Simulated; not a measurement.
# KCo2As2 (I4/mmm): probes of nuclei, edges and cores

Program: an electronic-structure code. Level of theory: DFT PBE, scalar-relativistic, plane waves, PAW. These are calculated values, not measurements.

**1. The structure to begin with**

Symmetry: I4/mmm, No. 139, tetragonal system. The conventional cell has a = 3.784 Å, b = 3.784 Å, c = 13.753 Å, α = 90.00°, β = 90.00°, γ = 90.00°. K (site symmetry 4/mmm) has 8 As at 3.41 Å and 4 K at 3.78 Å as nearest neighbours. Around Co (site symmetry -4m2) lie 4 As at 2.31 Å. Around As (site symmetry 4mm) lie 4 Co at 2.31 Å.

As a file:

```
K Co As
1.0
    -1.89206    1.89206    6.87646
     1.89206   -1.89206    6.87646
     1.89206    1.89206   -6.87646
K Co As
1 2 2
Direct
  0.00000 0.00000 0.00000
  0.75000 0.25000 0.50000
  0.25000 0.75000 0.50000
  0.34651 0.34651 0.00000
  0.65349 0.65349 0.00000
```

This cell comes from an earlier session at PBE: 19.693 Å³/atom at 0.02 GPa, on a 14×14×14 mesh.

**2. Field gradients and densities at the nuclei**

input.yaml

```yaml
crystal:
  lattice:
    - [-1.8920550737, 1.8920550737, 6.8764616971]
    - [1.8920550737, -1.8920550737, 6.8764616971]
    - [1.8920550737, 1.8920550737, -6.8764616971]
  atoms:
    - { symbol: K, position: [0.0, 0.0, 0.0] }
    - { symbol: Co, position: [0.75, 0.25, 0.5] }
    - { symbol: Co, position: [0.25, 0.75, 0.5] }
    - { symbol: As, position: [0.3465112917, 0.3465112917, 0.0] }
    - { symbol: As, position: [0.6534887083, 0.6534887083, 0.0] }
basis:
  ecutwfc: 420
  ecutrho_ratio: 4
kpoints:
  mp_grid: { grid: [14, 14, 14] }
hamiltonian:
  xc: pbe
scf:
  occupations: { method: gaussian, width: 0.05 }
output:
  forces: true
  stress: true
  eigenvalues: true
  efg:
    contact_densities: true
    quadrupole_moments_barn: { K: 0.0603, Co: 0.42, As: 0.311 }
```

Started as:

```bash
> dft run input.yaml --threads 4 --pin off --max-ram 10240MiB --backend cpu --events-out ev --progress --plain --runs-dir out
```

**Question.** How long does this run take on 4 threads of Arm Neoverse V1, shared host, and how much memory does it need?

About 19 s, with a peak of 0.97 GiB.
